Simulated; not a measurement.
# TlCl: a line through an energy map

Computed with an electronic-structure code (DFT PBE+D3(BJ), scalar-relativistic, plane waves, PAW, unless a step's input says otherwise).

## (1) The system as given

The structure is cubic, space group Pm-3m (No. 221). Conventional cell: a = 3.918 Å, b = 3.918 Å, c = 3.918 Å, α = 90.00°, β = 90.00°, γ = 90.00°. Tl (site symmetry m-3m) is surrounded by 8 Cl at 3.39 Å. Cl (site symmetry m-3m) is surrounded by 8 Tl at 3.39 Å.

As a file:

```xyz
2
Lattice="3.9177 0.0000 0.0000 0.0000 3.9177 0.0000 0.0000 0.0000 3.9177" Properties=species:S:1:pos:R:3 pbc="T T T"
Tl    0.0000    0.0000    0.0000
Cl    1.9588    1.9588    1.9588
```

This cell was relaxed beforehand with the same method: volume 30.06 Å³/atom, gap on the mesh 2.23 eV.

## (2) What is varied

The energy is mapped over volume and the cell's shape.

- volume per atom: 11 values from 26.46 to 33.67 Å³
- c/a of the conventional cell: 11 values from 0.886 to 1.128

Nothing else is relaxed (symmetry fixes all fractional coordinates). Energies count from the relaxed crystal. Points are written as (first, second).

## (3) Grid point (26.46 Å³, 1.024)

The input, input.yaml:

```yaml
crystal:
  lattice:
    - [3.7242058194, 0.0, 0.0]
    - [0.0, 3.7242058194, 0.0]
    - [0.0, 0.0, 3.8150764414]
  atoms:
    - { symbol: Tl, position: [0.0, 0.0, 0.0] }
    - { symbol: Cl, position: [0.5, 0.5, 0.5] }
basis:
  ecutwfc: 420
kpoints:
  mp_grid: { grid: [8, 8, 8] }
hamiltonian:
  xc: pbe
  dispersion: d3bj
scf:
  occupations: { method: gaussian, width: 0.05 }
output:
  forces: true
  stress: true
  eigenvalues: true
```

On the command line:

```bash
dft run input.yaml --threads 1 --pin off --max-ram 2048MiB --backend cpu --events-out ev --progress --plain --runs-dir out
```

What time and memory should one allow on 1 thread of AMD EPYC 9R45 (Zen 5), shared host?

About 1.2 s, with a peak of 0.37 GiB.
